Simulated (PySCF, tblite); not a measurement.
# C₄H₇FSe: geometry, infrared bands and NMR shifts

What infrared bands and NMR shifts should C₄H₇FSe (`C/C(=C\F)C[SeH]`) show?

The runs use tblite 0.8.0 and PySCF 2.14.0, with density-fitted response routines of our own; the level of theory stands in each step. All values are computed, except where a source is named. Atoms count from 0, in the outputs and in this text.

## (1) The molecule as given

13 atoms, charge 0, multiplicity 1; geometry from: force field or distance geometry start.

Bonds of the start (Å): C0–C1 1.48, C1–C2 1.33, C2–F3 1.37, C1–C4 1.49, C4–Se5 1.93, C0–H6 1.12, C0–H7 1.12, C0–H8 1.13, C2–H9 1.07, C4–H10 1.11, C4–H11 1.13, Se5–H12 1.55.

## (2) Relaxing the molecule with GFN2-xTB

Job settings and geometry (Å):

```
{"job": {"kind": "relax", "xc": "GFN2-xTB", "basis": "xTB"}, "charge": 0, "multiplicity": 1}
C     -1.233300    -0.745200     0.443700
C     -0.271500     0.148400    -0.244900
C     -0.545600     1.414500    -0.547400
F     -1.763000     1.973700    -0.270800
C      1.088900    -0.331100    -0.599900
Se     2.140900    -0.916000     0.908000
H     -0.961500    -1.823600     0.340300
H     -1.307800    -0.410600     1.509100
H     -2.253800    -0.698600    -0.031800
H      0.169100     2.043900    -1.042200
H      1.660600     0.396400    -1.209800
H      0.928200    -1.248200    -1.246200
H      2.344500     0.197100     1.974200
```

Started as:

```bash
$ OMP_NUM_THREADS=1 python probes_run.py task.json out
```

This one command runs all jobs of the session in turn.

Log:

```text
step      E/eV     max force
  0    -543.97549    1.458
  1    -544.12128    1.105
  2    -544.20358    0.928
  3    -544.24810    0.671
  4    -544.28826    0.622
  5    -544.32301    0.561
  6    -544.34983    0.405
  7    -544.36282    0.253
  8    -544.37194    0.223
  9    -544.38032    0.279
 10    -544.38761    0.257
 11    -544.39229    0.199
 12    -544.39546    0.176
 13    -544.39908    0.223
 14    -544.40275    0.198
 15    -544.40519    0.144
 16    -544.40657    0.123
 17    -544.40750    0.089
 18    -544.40831    0.092
 19    -544.40895    0.067
 20    -544.40942    0.071
 21    -544.40992    0.073
 22    -544.41062    0.105
 23    -544.41137    0.093
 24    -544.41187    0.054
 25    -544.41217    0.053
 26    -544.41242    0.051
 27    -544.41271    0.062
 28    -544.41297    0.045
 29    -544.41313    0.030
 30    -544.41324    0.030
 31    -544.41336    0.031
 32    -544.41349    0.031
 33    -544.41364    0.035
 34    -544.41381    0.044
 35    -544.41406    0.058
 36    -544.41439    0.054
 37    -544.41476    0.064
 38    -544.41511    0.067
 39    -544.41551    0.067
 40    -544.41609    0.099
 41    -544.41686    0.099
 42    -544.41767    0.077
 43    -544.41835    0.057
 44    -544.41886    0.056
 45    -544.41937    0.066
 46    -544.42007    0.068
 47    -544.42102    0.086
 48    -544.42218    0.087
 49    -544.42347    0.109
 50    -544.41031    0.538
 51    -544.42498    0.096
 52    -544.42580    0.085
 53    -544.42674    0.223
 54    -544.42864    0.074
 55    -544.42933    0.065
 56    -544.43048    0.095
 57    -544.43090    0.048
 58    -544.43126    0.045
 59    -544.43172    0.050
 60    -544.43259    0.063
 61    -544.43342    0.112
 62    -544.43428    0.114
 63    -544.43529    0.133
 64    -544.43653    0.105
 65    -544.43783    0.106
 66    -544.44012    0.137
 67    -544.44273    0.094
 68    -544.44442    0.140
 69    -544.44718    0.153
 70    -544.45115    0.119
 71    -544.41038    0.989
 72    -544.45344    0.195
 73    -544.45466    0.070
 74    -544.45569    0.063
 75    -544.45646    0.096
 76    -544.45706    0.052
 77    -544.45745    0.045
 78    -544.45788    0.042
 79    -544.45807    0.040
 80    -544.45830    0.040
 81    -544.45858    0.034
 82    -544.45882    0.031
 83    -544.45901    0.029
 84    -544.45914    0.027
 85    -544.45924    0.028
 86    -544.45932    0.028
 87    -544.45940    0.024
 88    -544.45945    0.016
 89    -544.45947    0.013
 90    -544.45948    0.008
```

The steps of the relaxation: (not every step is listed) (the energy doesn't fall at every step)

```tsv
step	energy from step 0 (eV)	largest force (eV/Å)
0	0.0000	1.4576
1	-0.1458	1.1053
2	-0.2281	0.9277
3	-0.2726	0.6710
4	-0.3128	0.6224
5	-0.3475	0.5607
6	-0.3743	0.4047
7	-0.3873	0.2534
8	-0.3964	0.2227
15	-0.4297	0.1443
22	-0.4351	0.1054
29	-0.4376	0.0297
36	-0.4389	0.0542
43	-0.4429	0.0566
50	-0.4348	0.5376
57	-0.4554	0.0482
64	-0.4610	0.1046
71	-0.4349	0.9886
78	-0.4824	0.0416
85	-0.4837	0.0276
86	-0.4838	0.0275
87	-0.4839	0.0244
88	-0.4840	0.0162
89	-0.4840	0.0127
90	-0.4840	0.0078
```

Close pairs (by a distance rule), those that changed most:

```tsv
bond	before (Å)	after (Å)	change (Å)
Se5–H12	1.555	1.445	-0.110
C4–Se5	1.929	1.996	+0.067
C4–H11	1.133	1.091	-0.043
C0–H8	1.127	1.086	-0.041
C0–H7	1.119	1.090	-0.029
C0–H6	1.117	1.090	-0.027
C2–F3	1.368	1.345	-0.023
C4–H10	1.108	1.089	-0.019
```

The final coordinates are the input of the step that follows.

## (3) Vibrational analysis with GFN2-xTB

Job settings and geometry (Å):

```
{"job": {"kind": "ir", "xc": "GFN2-xTB", "basis": "xTB"}, "charge": 0, "multiplicity": 1}
C     -1.282866    -0.805626     0.336991
C     -0.257114     0.114126    -0.242716
C     -0.491355     1.393173    -0.506636
F     -1.689994     1.965789    -0.296141
C      1.092159    -0.455410    -0.490694
Se     2.140305    -0.628173     1.199381
H     -1.537513    -1.583671    -0.382018
H     -0.876986    -1.289109     1.225582
H     -2.185206    -0.264442     0.605076
H      0.221003     2.091966    -0.920663
H      1.687975     0.152627    -1.170398
H      1.030054    -1.478410    -0.863855
H      2.145149     0.787647     1.488362
```

Log:

```text
mode    cm-1     km/mol
  1      59.1      2.46
  2     121.3      0.55
  3     134.2      0.50
  4     159.3     18.78
  5     237.3      1.94
  6     285.8      1.12
  7     351.1      2.23
  8     431.1     10.33
  9     558.8      8.83
 10     577.4      6.76
 11     670.7      7.98
 12     782.8      6.66
 13     856.4      6.19
 14     871.5     12.03
 15    1017.9      5.01
 16    1042.6      3.23
 17    1079.2    106.57
 18    1141.6     94.10
 19    1177.5     13.10
 20    1216.0     16.29
 21    1298.4      9.52
 22    1402.3     16.58
 23    1417.8      2.86
 24    1465.2      6.53
 25    1471.4      1.91
 26    1721.1     62.60
 27    2061.5    404.50
 28    2976.1      7.52
 29    2982.5     13.47
 30    3002.0     21.40
 31    3014.5     17.93
 32    3065.0      7.63
 33    3077.2     27.88
```

The strongest bands and the atoms that carry them (share of the mass-weighted mode):

```tsv
cm⁻¹	km/mol	atoms
159	18.8	H12 90 %
1079	106.6	H10 32 %, C2 22 %, H11 18 %, F3 15 %
1142	94.1	H11 22 %, C2 22 %, H9 17 %, F3 16 %
1721	62.6	C1 53 %, C2 42 %
2062	404.5	H12 99 %
3002	21.4	H7 58 %, H6 33 %
3014	17.9	H6 60 %, H7 35 %
3077	27.9	H9 92 %
```

## (4) Nuclear shieldings: PBE0/pcSseg-1

Settings changed since step 3:

```diff
@@ -1,2 +1,2 @@
-{"job": {"kind": "ir", "xc": "GFN2-xTB", "basis": "xTB"}, "charge": 0, "multiplicity": 1}
+{"job": {"kind": "nmr", "xc": "PBE0", "basis": "pcSseg-1"}, "charge": 0, "multiplicity": 1}
 C     -1.282866    -0.805626     0.336991
```

With the program's defaults for keys left out, this is: GIAO PBE0/pcSseg-1 NMR shielding, non-relativistic, gas phase.

Log:

```text
coarse grid: 50656 points
cycle   1  E = -2657.1051526385  dE = -3.826e-01  |g| = 7.824e-01  |ddm| = 3.299e+00
cycle   2  E = -2657.0891850178  dE =  1.597e-02  |g| = 6.725e-01  |ddm| = 7.957e-01
cycle   3  E = -2657.1464687041  dE = -5.728e-02  |g| = 2.059e-01  |ddm| = 5.632e-01
cycle   4  E = -2657.1541689658  dE = -7.700e-03  |g| = 4.792e-02  |ddm| = 1.601e-01
cycle   5  E = -2657.1545586726  dE = -3.897e-04  |g| = 1.758e-02  |ddm| = 4.944e-02
cycle   6  E = -2657.1546233491  dE = -6.468e-05  |g| = 3.677e-03  |ddm| = 1.787e-02
cycle   7  E = -2657.1546259801  dE = -2.631e-06  |g| = 7.402e-04  |ddm| = 4.052e-03
final grid: 107120 points
cycle   8  E = -2657.1546553359  dE =  6.133e-09  |g| = 9.648e-04  |ddm| = 2.772e-03
cycle   9  E = -2657.1546552071  dE =  1.288e-07  |g| = 1.299e-03  |ddm| = 2.370e-03
cycle  10  E = -2657.1546555533  dE = -3.462e-07  |g| = 1.397e-04  |ddm| = 1.255e-03
cycle  11  E = -2657.1546555574  dE = -4.077e-09  |g| = 2.640e-05  |ddm| = 1.444e-04
cycle  12  E = -2657.1546555575  dE = -1.310e-10  |g| = 7.660e-06  |ddm| = 2.917e-05
converged SCF energy = -2657.1546555575

GIAO shielding tensors (ppm)
atom      isotropic    diamagn.    paramagn.     s11        s22        s33       span
  0 C      173.579     245.159     -71.580    159.097    175.607    186.033     26.936
  1 C       58.060     262.169    -204.110    -45.880     62.945    157.115    202.995
  2 C       32.562     248.689    -216.127    -54.207     72.644     79.249    133.456
  3 F      303.045     472.458    -169.413    219.436    290.043    399.655    180.219
  4 C      153.694     244.940     -91.246    131.666    157.822    171.595     39.929
  5 Se    1681.582    2998.431   -1316.848   1179.376   1545.347   2320.025   1140.649
  6 H       30.393      28.600       1.792     25.945     27.580     37.654     11.709
  7 H       29.392      28.823       0.570     23.662     30.470     34.045     10.383
  8 H       29.217      29.464      -0.247     24.155     28.553     34.945     10.790
  9 H       24.795      31.032      -6.237     21.693     23.524     29.168      7.475
 10 H       27.921      30.134      -2.213     21.190     27.578     34.996     13.806
 11 H       29.368      29.581      -0.212     23.987     27.785     36.332     12.345
 12 H       30.087      30.357      -0.271     21.476     27.105     41.680     20.204
```

Run time: 43 s. Hardware: 1 thread of Arm Neoverse N1, shared host; peak memory 0.82 GiB.

The references, computed at this level on geometries of the same kind, shield at (ppm): 1H TMS 31.72, 13C TMS 186.9, 19F CFCl3 170.9, 77Se Me2Se 1758. Their shielding less the atom's gives the shift. The references are single molecules in the gas phase, so shifts against H2O, NH3, PH3, H3PO4 or CFCl3 are not on the usual liquid scales and can be off by tens of ppm. Atoms listed in one row are averaged.

```tsv
atoms	environment	σ (ppm)	δ (ppm)
C2	alkene CH	32.6	154.4
C1	fully substituted alkene carbon	58.1	128.9
C4	allylic sp3 CH2 bonded to Se	153.7	33.2
C0	allylic methyl carbon	173.6	13.3
H9	hydrogen on an alkene CH	24.79	6.92
H10, H11	hydrogen on an allylic sp3 CH2 bonded to Se	28.64	3.07
H6, H7, H8	hydrogen on an allylic methyl carbon	29.67	2.05
H12	hydrogen on a selenium bonded to C	30.09	1.63
F3	vinylic fluorine	303.0	-132.1
Se5	selenium bonded to C, H	1682	77
```

Charges from the same density, by scheme (e):

```tsv
atoms	Mulliken	IAO	Hirshfeld	ESP fit
C0	-0.15	-0.43	-0.12	-0.22
C1	-0.43	-0.03	-0.02	0.08
C2	0.34	0.12	0.03	-0.07
F3	-0.28	-0.27	-0.09	-0.15
C4	-0.21	-0.35	-0.08	-0.56
Se5	-0.16	-0.02	-0.01	-0.19
```

Mayer bond orders: C0–C1 1.04, C1–C2 1.82, C2–F3 0.94, C1–C4 1.02, C4–Se5 1.02.

The fields below are evaluated on a grid from the run's orbitals.

Frontier orbitals at PBE0/pcSseg-1, with the share of their density that lies nearest to each atom:

```tsv
orbital	energy (eV)	lies on
HOMO	-6.62	Se5 73 %; H12 9 %
LUMO	-0.35	Se5 32 %; C2 17 %; C1, C4 about 13 % each
```

ELF in a plane through or near 4 of the atoms.

Ten even steps from ' ' (0.00) to '@' (1.00):
```
                                                        
                                                        
                                                        
                                                        
          ..                                            
    ..--======--....          ..::::::::..              
    ==**####**++--::..        ==++******--..            
  ..**%%%%%%##**++++==--..  ..====--****==::            
  ..##%%%%%%%%**##%%##++==::--##==--::******--          
    ++######**++**####**%%**--##@@**++##%%%%++..        
    ::==++==::::--++++**%%--**..++--..::====::          
                ..::....::**%%%%##..                    
                        ..==----::--==++++--            
                      **@@@@**::==####%%##++..          
                    ==@@@@@@@@++--##%%%%##==..          
                    ==@@@@@@%%..  ==****==::            
                      **%%%%++    ..::::..              
                                                        
                                                        
                                                        
```
The map spans 9.6 Å across and 9.7 Å up, centred on the molecule. Atoms in the plane (x, y in Å): C0 (1.3, 0.9), C1 (0.3, -0.2), C2 (0.5, -1.5), H9 (-0.2, -2.3).

On the surface of density 0.002 e/bohr³ the electrostatic potential runs from -0.83 V near Se5 to 1.25 V near H9.

## (5) Summary of results

| quantity | value |
| --- | --- |
| strongest single infrared mode (GFN2-xTB) | 2062 cm⁻¹, 404 km/mol |
| zero-point energy (GFN2-xTB) | 59.7 kcal/mol |
| 13C shifts against TMS (PBE0/pcSseg-1) | 154.4, 128.9, 33.2, 13.3 ppm |
| 1H shifts against TMS (PBE0/pcSseg-1, means over atoms taken as alike) | 6.92, 3.07, 2.05, 1.63 ppm |
| 19F shifts against CFCl3 (PBE0/pcSseg-1) | -132.1 ppm |
| 77Se shifts against Me2Se (PBE0/pcSseg-1) | 77 ppm |
| surface potential, least and greatest | -0.83 V and 1.25 V |

In words: Relaxing lowered the energy by 0.484 eV in 90 steps; the close pair that moved most is Se5–H12, from 1.555 to 1.445 Å. No mode is imaginary among the 33: a minimum at this level. The strongest single mode, at 2062 cm⁻¹, moves mainly H12. GFN2-xTB is a fitted tight-binding method: band positions and strengths are rough. Its intensities can rank the bands wrongly. The most deshielded hydrogen is H9 (hydrogen on an alkene CH), at 6.92 ppm: olefinic region. At PBE0/pcSseg-1: The largest span, 1141 ppm, is at Se5, where the paramagnetic term is -1317 ppm. By nearest atom (PBE0/pcSseg-1), the HOMO sits on Se5 73 %; H12 9 % and the LUMO on Se5 32 %; C2 17 %. Spin-orbit coupling is left out, which matters for shieldings and couplings at and beside the heavy atoms.
